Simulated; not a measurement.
# ZnRe4: one candidate of a structure search

Where does this trial cell of ZnRe4 go when cell and atoms are let free?

Method: DFT PBE, scalar-relativistic, plane waves, PAW.

**1. The starting structure**

It takes space group P4/mmm (No. 123, tetragonal). The conventional cell has a = 4.325 Å, b = 4.325 Å, c = 4.493 Å, α = 90.00°, β = 90.00°, γ = 90.00°. Zn (site symmetry 4/mmm) has 4 Re at 2.16 Å as nearest neighbours. Re (site symmetry mmm) has 2 Zn at 2.16 Å and 2 Re at 2.16 Å as nearest neighbours. 

As a file:

```cif
data_structure
_symmetry_space_group_name_H-M 'P4/mmm'
_symmetry_Int_Tables_number 123
_cell_length_a 4.3247
_cell_length_b 4.3247
_cell_length_c 4.4934
_cell_angle_alpha 90.000
_cell_angle_beta 90.000
_cell_angle_gamma 90.000
_cell_volume 84.04
loop_
_atom_site_label
_atom_site_type_symbol
_atom_site_symmetry_multiplicity
_atom_site_Wyckoff_symbol
_atom_site_fract_x
_atom_site_fract_y
_atom_site_fract_z
_atom_site_occupancy
Zn1 Zn 1 a 0.00000 0.00000 0.00000 1
Re1 Re 2 f 0.00000 0.50000 0.00000 1
Re2 Re 1 d 0.50000 0.50000 0.50000 1
Re3 Re 1 c 0.50000 0.50000 0.00000 1
```

A structure generator made this guess: random cell by space group and Wyckoff sites (P4/mmm, No. 123). The dimensions are guesses.

**2. The guess as it stands, on a coarse mesh**

Contents of input.yaml:

```yaml
crystal:
  lattice:
    - [4.32474264, 0.0, 0.0]
    - [0.0, 4.32474264, 0.0]
    - [0.0, 0.0, 4.49339391]
  atoms:
    - { symbol: Zn, position: [0.0, 0.0, 0.0] }
    - { symbol: Re, position: [0.0, 0.5, 0.0] }
    - { symbol: Re, position: [0.5, 0.0, 0.0] }
    - { symbol: Re, position: [0.5, 0.5, 0.5] }
    - { symbol: Re, position: [0.5, 0.5, 0.0] }
basis:
  ecutwfc: 420
kpoints:
  mp_grid: { grid: [4, 4, 4] }
hamiltonian:
  xc: pbe
scf:
  occupations: { method: gaussian, width: 0.1 }
  lower_state_search: "off"
output:
  forces: true
  stress: true
  eigenvalues: true
```

On the command line:

```
$ dft run input.yaml --threads 1 --pin off --max-ram 2560MiB --backend cpu --events-out ev --progress --plain --runs-dir out
```

Log, cut to the lines that bear on the results:

```text
Warning: RAYON_NUM_THREADS=1 ignored (pool sized by the plan → 1); use --threads N
[...]
Pseudopotentials: kind: paw
Pseudopotential: Zn, paw, valence charge 12, recommended cutoff 420 eV (normal), Zn.paw
Pseudopotential: Re, paw, valence charge 15, recommended cutoff 420 eV (normal), Re.paw
Functional definition: PBE
[...]
Crystal: 5 atoms, lattice volume = 84.042 Å³
Basis set: ecut = 420 eV, 1655 PW (Γ), exchange–correlation on 60×60×64 points (8 copies of the dense FFT grid, shifted against one another)
Bands: 44, of which v1, the nominal top of the filled ones, is band 36 counted from 1 (35 counted from 0)
Symmetry: 16 space group operations
Space group: P4/mmm (ITA 123), of the structure as read, at distance tolerance 4.4e-5 Å
k-points: 18 of 64
[...]
SCF iter   1: F=—  HF=-46771.521567 eV  |F-HF|=—  |Δ(HF+E_count)|=         —  Δρ=2.49e-2  dr2=7.71e-1  ethr=1.77e-3  ⟨swp⟩=6.8  Hψ=3150  notcnv=0
[...]
SCF iter   9: F=-46771.446803 eV  HF=-46771.446803 eV  |F-HF|=8.05e-9  |Δ(HF+E_count)|=   1.19e-8  Δρ=5.06e-6  dr2=2.02e-8  ethr=1.39e-10  ⟨swp⟩=9.7  Hψ=3170  notcnv=0
[...]
SCF converged after 9 iterations
Free energy (F): -46771.446803 eV
[...]
E sigma→0 (E₀):  -46771.432330 eV
Entropy (-TS):   -0.028947 eV (-5.789 meV/atom)
Fermi energy:    18.290478 eV
[...]
--- Forces (eV/Å), atoms counted from 1 ---
  atom   1  Zn     0.00000000    -0.00000000     0.00000000
  atom   2  Re     0.00000000     0.00000000     0.00000000
  atom   3  Re     0.00000000    -0.00000000     0.00000000
  atom   4  Re     0.00000000     0.00000000     0.00000000
  atom   5  Re     0.00000000     0.00000000     0.00000000
[...]
--- Stress (GPa, compression-positive) ---
      128.314022       0.000000       0.000000
        0.000000     128.314022       0.000000
        0.000000       0.000000      38.184133
  P = ⅓ Tr σ = 98.2707 GPa (982.707 kbar)
--- Band table (eV; the first three rows and the last of 18) ---
[...]
```

Wall time 3.2 s (1 thread of AMD EPYC 7B13 (Zen 3), shared host); peak memory 0.42 GiB.

The probe gives pressure 98.3 GPa, largest force 0.00 eV/Å, gap on this mesh none (metal). A cheap, loose relaxation comes first.

**3. A loose first relaxation**

input.yaml, as its differences from that of step 2:

```diff
@@ -24 +24,6 @@
   eigenvalues: true
+relax:
+  adjacent_minimum: "off"
+  f_tol: 0.04
+  max_steps: 70
+  cell: { stress_tol: 0.4 }
```

On the command line:

```
$ dft run input.yaml --threads 1 --pin off --max-ram 2560MiB --backend cpu --events-out ev --progress --plain --runs-dir out
```

Log:

```text
Warning: RAYON_NUM_THREADS=1 ignored (pool sized by the plan → 1); use --threads N
Engine: dft, x86_64-unknown-linux-gnu
[... 4 set-up lines as earlier in the session ...]
  parameter kappa = 0.804
  parameter beta = 0.06672455060314922
  exchange = pbe_x(kappa = kappa, mu = beta*pi^2/3)
  correlation = pbe_c(beta = beta)
Crystal: 5 atoms, lattice volume = 84.042 Å³
Basis set: ecut = 420 eV, 1655 PW (Γ), exchange–correlation on 60×60×64 points (8 copies of the dense FFT grid, shifted against one another)
Bands: 44, of which v1, the nominal top of the filled ones, is band 36 counted from 1 (35 counted from 0)
[... 2 set-up lines as earlier in the session ...]
k-points: 18 of 64
Non-local potential: Zn, projectors of the file, l = 0: 2, l = 1: 2, l = 2: 3, l = 3: 1
Non-local potential: Re, projectors of the file, l = 0: 3, l = 1: 2, l = 2: 2, l = 3: 1
PAW form: soft (Blöchl's): semilocal exchange-correlation on the pseudo side does not see the compensation charge
PAW one-centre angular grid: Zn, 590 points (default); XC on 64 Gauss nodes
PAW one-centre angular grid: Re, 590 points (default); XC on 64 Gauss nodes
Initial density: superposition of atomic densities (neutral atoms: chi_scale 0, normalization atom), corrected by the library's trained network
Initial wavefunctions: pseudopotential atomic-orbital guess
Functional: x = pbe(κ = 0.804, μ = 0.2195149727645171), c = pbe(β = 0.06672455060314922)
SCF iter   1: F=—  HF=-46771.521561 eV  |F-HF|=—  |Δ(HF+E_count)|=         —  Δρ=2.49e-2  dr2=7.71e-1  ethr=1.77e-3  ⟨swp⟩=6.8  Hψ=3150  notcnv=0
preconditioner: auto → LDOS  [metal: Δε(μ)=0.027 eV  Ē_g=7.193 eV  σ=0.100 eV  W_gap=0.15  n_scr=26 (ndim 8)  ℏωp=25.6 eV  f_vac=0.042  D(μ)=5.42/eV (n_scr^D=56)  β→1.0]
SCF iter   2: F=—  HF=-46771.457845 eV  |F-HF|=—  |Δ(HF+E_count)|=   6.37e-2  Δρ=1.05e-2  dr2=1.21e-1  ethr=1.07e-3  ⟨swp⟩=2.0  Hψ=1035  notcnv=0  defer=32
SCF iter   3: F=—  HF=-46771.449719 eV  |F-HF|=—  |Δ(HF+E_count)|=   8.13e-3  Δρ=4.40e-3  dr2=2.15e-2  ethr=1.68e-4  ⟨swp⟩=2.0  Hψ=1215  notcnv=0  defer=32
SCF iter   4: F=—  HF=-46771.447184 eV  |F-HF|=—  |Δ(HF+E_count)|=   2.54e-3  Δρ=1.88e-3  dr2=3.38e-3  ethr=2.99e-5  ⟨swp⟩=2.0  Hψ=1069  notcnv=0  defer=26
SCF iter   5: F=—  HF=-46771.446671 eV  |F-HF|=—  |Δ(HF+E_count)|=   5.13e-4  Δρ=6.55e-4  dr2=4.34e-4  ethr=4.70e-6  ⟨swp⟩=2.0  Hψ=1068  notcnv=0  defer=26
SCF iter   6: F=—  HF=-46771.446631 eV  |F-HF|=—  |Δ(HF+E_count)|=   4.00e-5  Δρ=2.69e-4  dr2=4.80e-5  ethr=6.02e-7  ⟨swp⟩=1.9  Hψ=1058  notcnv=0  defer=25
SCF iter   7: F=—  HF=-46771.446803 eV  |F-HF|=—  |Δ(HF+E_count)|=   1.72e-4  Δρ=6.38e-5  dr2=2.86e-6  ethr=6.67e-8  ⟨swp⟩=2.0  Hψ=1101  notcnv=0  defer=25
SCF iter   8: F=—  HF=-46771.446803 eV  |F-HF|=—  |Δ(HF+E_count)|=   6.56e-8  Δρ=1.58e-5  dr2=2.90e-7  ethr=3.98e-9  ⟨swp⟩=2.0  Hψ=1125  notcnv=0  defer=25
SCF iter   9: F=-46771.446803 eV  HF=-46771.446803 eV  |F-HF|=7.89e-9  |Δ(HF+E_count)|=   1.22e-8  Δρ=5.07e-6  dr2=2.00e-8  ethr=1.39e-10  ⟨swp⟩=9.7  Hψ=3180  notcnv=0
SCF 1 converged in 9 iterations: F = -46771.446803 eV  dr2 = 2.00e-8
relax step   1: F+E_penalty+E_count = -46771.44680297 eV  Δ(F+E_penalty+E_count) = +0.000e0 eV  max|allowed force component| = 1.597e-28 eV/Å  Δτ_max = 0.0000 Å  P = +98.271 GPa  Ω = 84.042 Å³  (9 SCF iters, dr2 threshold 1.00e-7 eV, accepted)
Crystal: 5 atoms, lattice volume = 93.994 Å³
Basis set: ecut = 420 eV, 1847 PW (Γ), exchange–correlation on 60×60×64 points (8 copies of the dense FFT grid, shifted against one another)
Initial density: handed on by an earlier stage of this run
Initial wavefunctions: those handed on with the density
iter 1 solved again at ethr=1.83e-3 eV; its pass at ethr=3.10e-3 eV (dr2=1.32e0 eV) is discarded
SCF iter   1: F=—  HF=-46776.733457 eV  |F-HF|=—  |Δ(HF+E_count)|=         —  Δρ=2.26e-2  dr2=1.32e0  ethr=1.83e-3  ⟨swp⟩=1.0  Hψ=3929  notcnv=0
preconditioner: auto → LDOS  [metal: Δε(μ)=0.060 eV  Ē_g=6.613 eV  σ=0.100 eV  W_gap=0.32  n_scr=26 (ndim 8)  ℏωp=24.2 eV  f_vac=0.062  D(μ)=7.14/eV (n_scr^D=80)  β→1.0]
SCF iter   2: F=—  HF=-46776.636918 eV  |F-HF|=—  |Δ(HF+E_count)|=   9.65e-2  Δρ=1.55e-2  dr2=5.22e-1  ethr=1.83e-3  ⟨swp⟩=2.1  Hψ=1166  notcnv=0
SCF iter   3: F=—  HF=-46776.612173 eV  |F-HF|=—  |Δ(HF+E_count)|=   2.47e-2  Δρ=4.29e-3  dr2=2.60e-2  ethr=7.24e-4  ⟨swp⟩=1.5  Hψ=949  notcnv=0  defer=23
SCF iter   4: F=—  HF=-46776.613396 eV  |F-HF|=—  |Δ(HF+E_count)|=   1.22e-3  Δρ=3.59e-3  dr2=7.80e-3  ethr=3.62e-5  ⟨swp⟩=2.0  Hψ=1068  notcnv=0  defer=23
SCF iter   5: F=—  HF=-46776.610093 eV  |F-HF|=—  |Δ(HF+E_count)|=   3.30e-3  Δρ=6.61e-4  dr2=3.13e-4  ethr=1.08e-5  ⟨swp⟩=2.2  Hψ=1114  notcnv=0  defer=23
SCF iter   6: F=—  HF=-46776.610317 eV  |F-HF|=—  |Δ(HF+E_count)|=   2.24e-4  Δρ=3.00e-4  dr2=6.68e-5  ethr=4.35e-7  ⟨swp⟩=2.0  Hψ=1304  notcnv=0  defer=22
SCF iter   7: F=—  HF=-46776.610309 eV  |F-HF|=—  |Δ(HF+E_count)|=   8.35e-6  Δρ=7.22e-5  dr2=4.25e-6  ethr=9.28e-8  ⟨swp⟩=2.0  Hψ=1056  notcnv=0  defer=22
SCF iter   8: F=—  HF=-46776.610309 eV  |F-HF|=—  |Δ(HF+E_count)|=   1.10e-7  Δρ=3.11e-5  dr2=8.88e-7  ethr=5.91e-9  ⟨swp⟩=2.0  Hψ=1124  notcnv=0  defer=22
SCF iter   9: F=-46776.610309 eV  HF=-46776.610309 eV  |F-HF|=4.32e-8  |Δ(HF+E_count)|=   1.48e-7  Δρ=7.25e-6  dr2=5.60e-8  ethr=6.94e-10  ⟨swp⟩=9.0  Hψ=3393  notcnv=0
SCF 2 converged in 9 iterations: F = -46776.610309 eV  dr2 = 5.60e-8
relax step   2: F+E_penalty+E_count = -46776.61030868 eV  Δ(F+E_penalty+E_count) = -5.164e0 eV  max|allowed force component| = 1.294e-29 eV/Å  Δτ_max = 0.0000 Å  P = +48.993 GPa  Ω = 93.994 Å³  energy of the carried Pulay correction = -1.034e-2 eV  (9 SCF iters, dr2 threshold 5.00e-7 eV, accepted)
Crystal: 5 atoms, lattice volume = 105.201 Å³
Basis set: ecut = 420 eV, 2071 PW (Γ), exchange–correlation on 60×60×64 points (8 copies of the dense FFT grid, shifted against one another)
iter 1 solved again at ethr=1.74e-3 eV; its pass at ethr=3.10e-3 eV (dr2=1.25e0 eV) is discarded
SCF iter   1: F=—  HF=-46779.190343 eV  |F-HF|=—  |Δ(HF+E_count)|=         —  Δρ=2.08e-2  dr2=1.25e0  ethr=1.74e-3  ⟨swp⟩=1.0  Hψ=3825  notcnv=0
preconditioner: auto → LDOS  [metal: Δε(μ)=0.082 eV  Ē_g=5.921 eV  σ=0.100 eV  W_gap=0.40  n_scr=26 (ndim 8)  ℏωp=22.9 eV  f_vac=0.072  D(μ)=10.09/eV (n_scr^D=122)  β→1.0]
SCF iter   2: F=—  HF=-46779.085729 eV  |F-HF|=—  |Δ(HF+E_count)|=   1.05e-1  Δρ=7.72e-3  dr2=9.78e-2  ethr=1.74e-3  ⟨swp⟩=2.1  Hψ=1037  notcnv=0
SCF iter   3: F=—  HF=-46779.084390 eV  |F-HF|=—  |Δ(HF+E_count)|=   1.34e-3  Δρ=3.42e-3  dr2=1.13e-2  ethr=1.36e-4  ⟨swp⟩=2.0  Hψ=1061  notcnv=0  defer=1
SCF iter   4: F=—  HF=-46779.083588 eV  |F-HF|=—  |Δ(HF+E_count)|=   8.02e-4  Δρ=2.59e-3  dr2=7.13e-3  ethr=1.57e-5  ⟨swp⟩=2.9  Hψ=1280  notcnv=0  defer=1
SCF iter   5: F=—  HF=-46779.082103 eV  |F-HF|=—  |Δ(HF+E_count)|=   1.49e-3  Δρ=6.90e-4  dr2=4.73e-4  ethr=9.90e-6  ⟨swp⟩=2.0  Hψ=1105  notcnv=0
SCF iter   6: F=—  HF=-46779.081779 eV  |F-HF|=—  |Δ(HF+E_count)|=   3.23e-4  Δρ=2.07e-4  dr2=3.59e-5  ethr=6.57e-7  ⟨swp⟩=2.0  Hψ=1143  notcnv=0
SCF iter   7: F=—  HF=-46779.081780 eV  |F-HF|=—  |Δ(HF+E_count)|=   1.03e-6  Δρ=7.90e-5  dr2=7.05e-6  ethr=4.99e-8  ⟨swp⟩=2.0  Hψ=1229  notcnv=0
SCF iter   8: F=-46779.081779 eV  HF=-46779.081779 eV  |F-HF|=2.24e-7  |Δ(HF+E_count)|=   1.04e-6  Δρ=2.01e-5  dr2=4.16e-7  ethr=6.94e-10  ⟨swp⟩=7.5  Hψ=3945  notcnv=0
SCF 3 converged in 8 iterations: F = -46779.081779 eV  dr2 = 4.16e-7
relax step   3: F+E_penalty+E_count = -46779.08177903 eV  Δ(F+E_penalty+E_count) = -2.471e0 eV  max|allowed force component| = 5.108e-29 eV/Å  Δτ_max = 0.0000 Å  P = +16.947 GPa  Ω = 105.201 Å³  energy of the carried Pulay correction = -2.068e-2 eV  (8 SCF iters, dr2 threshold 5.00e-7 eV, accepted)
[... 13 lines left out ...]
relax step   4: F+E_penalty+E_count = -46779.62195541 eV  Δ(F+E_penalty+E_count) = -5.402e-1 eV  max|allowed force component| = 1.142e-28 eV/Å  Δτ_max = 0.0000 Å  P = -2.187 GPa  Ω = 116.093 Å³  energy of the carried Pulay correction = -2.966e-2 eV  (8 SCF iters, dr2 threshold 5.00e-7 eV, accepted)
[... 13 lines left out ...]
relax step   5: F+E_penalty+E_count = -46779.63680423 eV  Δ(F+E_penalty+E_count) = -1.485e-2 eV  max|allowed force component| = 1.199e-29 eV/Å  Δτ_max = 0.0000 Å  P = +0.123 GPa  Ω = 114.488 Å³  energy of the carried Pulay correction = -2.839e-2 eV  (7 SCF iters, dr2 threshold 5.00e-7 eV, accepted)
[... 14 lines left out ...]
relax step   6: F+E_penalty+E_count = -46779.73185382 eV  Δ(F+E_penalty+E_count) = -9.505e-2 eV  max|allowed force component| = 3.376e-29 eV/Å  Δτ_max = 0.0000 Å  P = +1.388 GPa  Ω = 114.488 Å³  stress off target by 1.78e0 GPa  SCF on the basis re-selected at this cell (its energy is not comparable with the rows above)  (9 SCF iters)
[... 13 lines left out ...]
relax step   7: F+E_penalty+E_count = -46779.73657711 eV  Δ(F+E_penalty+E_count) = -4.723e-3 eV  max|allowed force component| = 3.029e-29 eV/Å  Δτ_max = 0.0000 Å  P = +0.140 GPa  Ω = 115.459 Å³  energy of the carried Pulay correction = -6.122e-4 eV  (6 SCF iters, dr2 threshold 5.00e-7 eV, accepted)
iter 1 solved again at ethr=3.46e-7 eV; its pass at ethr=3.10e-3 eV (dr2=2.49e-4 eV) is discarded
SCF iter   1: F=—  HF=-46779.736935 eV  |F-HF|=—  |Δ(HF+E_count)|=         —  Δρ=1.02e-4  dr2=6.29e-7  ethr=3.46e-7  ⟨swp⟩=3.2  Hψ=4789  notcnv=0
preconditioner: auto → LDOS  [metal: Δε(μ)=0.054 eV  Ē_g=5.291 eV  σ=0.100 eV  W_gap=0.28  n_scr=26 (ndim 8)  ℏωp=21.9 eV  f_vac=0.074  D(μ)=10.28/eV (n_scr^D=122)  β→1.0]
SCF iter   2: F=—  HF=-46779.737190 eV  |F-HF|=—  |Δ(HF+E_count)|=   2.55e-4  Δρ=2.43e-5  dr2=5.25e-7  ethr=8.73e-10  ⟨swp⟩=2.9  Hψ=1517  notcnv=0
SCF iter   3: F=—  HF=-46779.737189 eV  |F-HF|=—  |Δ(HF+E_count)|=   5.90e-7  Δρ=1.28e-5  dr2=1.11e-7  ethr=7.29e-10  ⟨swp⟩=2.0  Hψ=1129  notcnv=0
SCF iter   4: F=—  HF=-46779.737190 eV  |F-HF|=—  |Δ(HF+E_count)|=   3.58e-7  Δρ=4.02e-6  dr2=1.69e-8  ethr=1.54e-10  ⟨swp⟩=2.0  Hψ=1020  notcnv=0
SCF iter   5: F=—  HF=-46779.737190 eV  |F-HF|=—  |Δ(HF+E_count)|=   3.83e-8  Δρ=2.18e-6  dr2=7.00e-9  ethr=2.34e-11  ⟨swp⟩=2.1  Hψ=1063  notcnv=0
SCF iter   6: F=-46779.737190 eV  HF=-46779.737190 eV  |F-HF|=1.16e-10  |Δ(HF+E_count)|=   1.33e-8  Δρ=5.06e-7  dr2=4.10e-10  ethr=4.44e-12  ⟨swp⟩=4.1  Hψ=2499  notcnv=0
SCF 8 converged in 6 iterations: F = -46779.737190 eV  dr2 = 4.10e-10
relax step   8: F+E_penalty+E_count = -46779.73718972 eV  Δ(F+E_penalty+E_count) = -6.126e-4 eV  max|allowed force component| = 1.262e-29 eV/Å  Δτ_max = 0.0000 Å  P = +0.134 GPa  Ω = 115.459 Å³  stress off target by 2.11e-1 GPa  SCF on the basis re-selected at this cell (its energy is not comparable with the rows above)  (6 SCF iters)
basis re-selected at this cell: Δ(F+E_penalty+E_count) = -6.126e-4 eV, ΔP = -0.005 GPa vs the last step (what re-selecting the basis moved, of the pressure what is left beyond the Pulay correction that the steps carried, after the strain that the cell walked since its last selection, with what the two solves' SCF thresholds leave and, on support functions, any second-order correction that the steps lacked; it is no measure of the basis error at this ecutwfc). This SCF's stress stands 2.11e-1 GPa from its target on what of the cell is left free (relax.cell.stress_tol is 4.00e-1 GPa) and its largest allowed force component is 1.26e-29 eV/Å (relax.f_tol is 4.00e-2 eV/Å): within both
SCF converged after 6 iterations
Free energy (F): -46779.737190 eV
Harris-Foulkes:  -46779.737190 eV  (|F-HF|=1.16e-10)
Internal energy: -46779.685774 eV  (E = F + TS)
E sigma→0 (E₀):  -46779.711482 eV
Entropy (-TS):   -0.051416 eV (-10.283 meV/atom)
Fermi energy:    12.018922 eV
--- Per-component energies (eV) ---
  E_band       = -929.853614
  E_kinetic    = 2280.502905
  E_local      = -8256.032911  (includes V_loc(G=0)·N_el)
  E_nonlocal   = 817.079664
  E_hartree    = 3222.825411
  E_xc         = -1740.558302
  E_vxc        = -1251.708932  (∫ρ·V_xc dr)
  E_paw        = -36462.194779  (= ΣΔE_a)
  E_vpaw       = -965.344724  (= ΣTr[D̂ρ^β])
  E_aug_tail   = -0.000674  (compensation charges beyond the density's cutoff)
  E_ewald      = -6641.307087
  E_smearing   = -0.051416  (= −TS)
  E_closure    = 0.000000  (closes the sum)
  Σ components = -46779.737190   (vs F -46779.737190, Δ=0.00e0)
--- Forces (eV/Å), atoms counted from 1 ---
  atom   1  Zn    -0.00000000     0.00000000     0.00000000
  atom   2  Re     0.00000000     0.00000000     0.00000000
  atom   3  Re     0.00000000     0.00000000     0.00000000
  atom   4  Re     0.00000000     0.00000000     0.00000000
  atom   5  Re    -0.00000000    -0.00000000     0.00000000
  max |Σ_I F_I| component: 1.30e-29 eV/Å
--- Stress (GPa, compression-positive) ---
        0.210543       0.000000       0.000000
        0.000000       0.210543       0.000000
        0.000000       0.000000      -0.018353
  P = ⅓ Tr σ = 0.1342 GPa (1.342 kbar)
--- Band table (eV; the first three rows and the last of 18) ---
  k-point 0: bands = ["-68.1022", "-67.8895", "-67.7986", "-67.7271", "-31.1976", "-30.7116", "-30.7116", "-29.8229", "-29.8229", "-29.6817", "-29.6817", "-29.6157", "-29.6112", "-29.0268", "-29.0268", "-28.7391", "3.9424", "4.5023", "4.6406", "5.0945", "5.0945", "5.1596", "6.3635", "6.8852", "6.9999", "6.9999", "7.3879", "7.6472", "9.6016", "10.1414", "11.9340", "11.9340", "11.9660", "12.3191", "12.3191", "12.8878", "13.1097", "13.1097", "13.2438", "13.2628", "14.2824", "14.5865", "15.3246", "15.8604"]
  k-point 1: bands = ["-68.0686", "-67.9155", "-67.7986", "-67.7357", "-30.8737", "-30.7033", "-30.7033", "-29.8286", "-29.8286", "-29.6816", "-29.6816", "-29.6222", "-29.6115", "-29.1278", "-29.0315", "-29.0315", "4.1174", "4.5029", "4.6460", "5.0935", "5.0935", "5.3658", "6.9351", "7.3471", "7.4418", "7.4584", "7.4584", "7.6949", "9.6008", "10.4688", "11.2805", "11.2805", "11.8116", "11.9446", "11.9446", "12.0649", "12.8779", "12.8889", "13.5979", "13.5979", "14.0975", "14.7326", "15.0587", "15.0587"]
  k-point 2: bands = ["-67.9971", "-67.9805", "-67.7986", "-67.7432", "-30.6949", "-30.6949", "-30.0648", "-30.0515", "-29.8345", "-29.8345", "-29.6817", "-29.6817", "-29.6118", "-29.5778", "-29.0363", "-29.0363", "4.2397", "4.5034", "4.6512", "5.0916", "5.0916", "5.5611", "6.9843", "7.4725", "7.7455", "8.1861", "8.1861", "8.9340", "10.2027", "10.2537", "10.2537", "11.0396", "11.1362", "11.6580", "11.8203", "11.8203", "12.1910", "12.7006", "12.8899", "13.9885", "13.9885", "13.9918", "14.5421", "14.5421"]
  k-point 17: bands = ["-67.9971", "-67.9238", "-67.7999", "-67.7999", "-30.0571", "-30.0251", "-29.9455", "-29.9455", "-29.8676", "-29.8397", "-29.8397", "-29.8337", "-29.7186", "-29.6602", "-29.6113", "-29.6113", "4.9699", "5.0017", "5.1844", "5.1844", "5.1905", "7.7673", "7.7673", "8.1442", "8.5885", "9.4232", "9.6869", "9.6869", "9.8225", "9.9579", "9.9579", "10.6322", "10.7278", "10.9222", "11.2823", "11.2823", "11.4100", "11.7280", "12.1700", "12.2639", "12.5855", "12.5855", "13.1033", "13.8534"]
--- Relaxed structure (6 steps of the walk, 6 accepted, 2 SCFs on fresh bases) ---
  F+E_penalty+E_count = -46779.73718972 eV   max|allowed force component| = 1.262e-29 eV/Å   (the final SCF, on the basis selected at the relaxed cell)
  cell:  # Å, volume = 115.4595 Å³
    - [4.947822816937746, -2.6621372761603585e-33, 0.0]
    - [-2.6621372761603585e-33, 4.947822816937746, 0.0]
    - [0.0, 0.0, 4.716299461394118]
  atoms:
    - { symbol: Zn, position: [1.2246526066265296e-35, 2.7833013786966583e-37, 0.0] }
    - { symbol: Re, position: [1.085487537691689e-35, 0.5, 0.0] }
    - { symbol: Re, position: [0.5, 1.6699808272179503e-36, 0.0] }
    - { symbol: Re, position: [0.5, 0.5, 0.5] }
    - { symbol: Re, position: [0.5, 0.5, 0.0] }
```

Run time: 27 s. Hardware: 1 thread of AMD EPYC 7B13 (Zen 3), shared host; peak memory 0.48 GiB.

Relaxation path:

| step | E - E(step 1) (eV/cell) | largest force component (eV/Å) | pressure (GPa) | volume (Å³) |
| --- | --- | --- | --- | --- |
| 1 | 0.0000 | 0.0000 | 98.27 | 84.04 |
| 2 | -5.1635 | 0.0000 | 48.99 | 93.99 |
| 3 | -7.6350 | 0.0000 | 16.95 | 105.20 |
| 4 | -8.1752 | 0.0000 | -2.19 | 116.09 |
| 5 | -8.1900 | 0.0000 | 0.12 | 114.49 |
| 6 | -8.2851 | 0.0000 | 1.39 | 114.49 |
| 7 | -8.2898 | 0.0000 | 0.14 | 115.46 |
| 8 | -8.2904 | 0.0000 | 0.13 | 115.46 |

Step 1 is the start. Steps 6, 8 each repeat the geometry before them on a plane-wave basis chosen anew, so the energy can jump there without any move.

|  | before | after | change |
| --- | --- | --- | --- |
| a (Å) | 4.325 | 4.948 | +14.4 % |
| b (Å) | 4.325 | 4.948 | +14.4 % |
| c (Å) | 4.493 | 4.716 | +5.0 % |
| volume (Å³/atom) | 16.81 | 23.09 | +37.4 % |
| shortest distance (Å) | 2.162 | 2.358 | +9.1 % |
| space group (0.01 Å) | P4/mmm | P4/mmm | same |

The run keeps the 16 symmetry operations of the start, so it could not have lowered the symmetry.

(Part 1 of 2 ends here.)
